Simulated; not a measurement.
# Zr2BN: the cost of one run

Computed with an electronic-structure code (DFT PBE, scalar-relativistic, plane waves, PAW, unless a step's input says otherwise).

## (1) The structure to begin with

Symmetry: Cmmm, No. 65, orthorhombic system. The conventional cell has a = 4.554 Å, b = 5.248 Å, c = 4.265 Å, α = 90.00°, β = 90.00°, γ = 90.00°. Zr (site symmetry m2m) is surrounded by 1 B at 1.65 Å and 1 Zr at 1.95 Å and 2 N at 2.34 Å. Around B (site symmetry mmm) lie 2 Zr at 1.65 Å. N (site symmetry mmm) is surrounded by 4 Zr at 2.34 Å.

As a file:

```cif
data_structure
_symmetry_space_group_name_H-M 'P 1'
_symmetry_Int_Tables_number 1
_cell_length_a 3.4743
_cell_length_b 3.4743
_cell_length_c 4.2649
_cell_angle_alpha 90.000
_cell_angle_beta 90.000
_cell_angle_gamma 98.109
_cell_volume 50.97
loop_
_atom_site_label
_atom_site_type_symbol
_atom_site_fract_x
_atom_site_fract_y
_atom_site_fract_z
_atom_site_occupancy
Zr1 Zr 0.31445 0.68555 0.00000 1
Zr2 Zr 0.68555 0.31445 0.00000 1
B1 B 0.00000 0.00000 0.00000 1
N1 N 0.50000 0.50000 0.50000 1
```

The cell is invented: random cell by space group and Wyckoff sites (Cmmm, No. 65). The dimensions are guesses.

## (2) Probe: one point on a coarse mesh

The input, input.yaml:

```yaml
crystal:
  lattice:
    - [2.27686102, -2.62424766, 0.0]
    - [2.27686102, 2.62424766, 0.0]
    - [0.0, 0.0, 4.26486603]
  atoms:
    - { symbol: Zr, position: [0.31445368, 0.68554632, 0.0] }
    - { symbol: Zr, position: [0.68554632, 0.31445368, 0.0] }
    - { symbol: B, position: [0.0, 0.0, 0.0] }
    - { symbol: "N", position: [0.5, 0.5, 0.5] }
basis:
  ecutwfc: 420
kpoints:
  mp_grid: { grid: [6, 6, 4] }
hamiltonian:
  xc: pbe
scf:
  occupations: { method: gaussian, width: 0.1 }
  lower_state_search: "off"
output:
  forces: true
  stress: true
  eigenvalues: true
```

Command:

```console
$ dft run input.yaml --threads 1 --pin off --max-ram 2560MiB --backend cpu --events-out ev --progress --plain --runs-dir out
```

Q: Estimate wall time and peak memory on 1 thread of Arm Neoverse V2, shared host.

About 2.8 s, with a peak of 0.33 GiB.
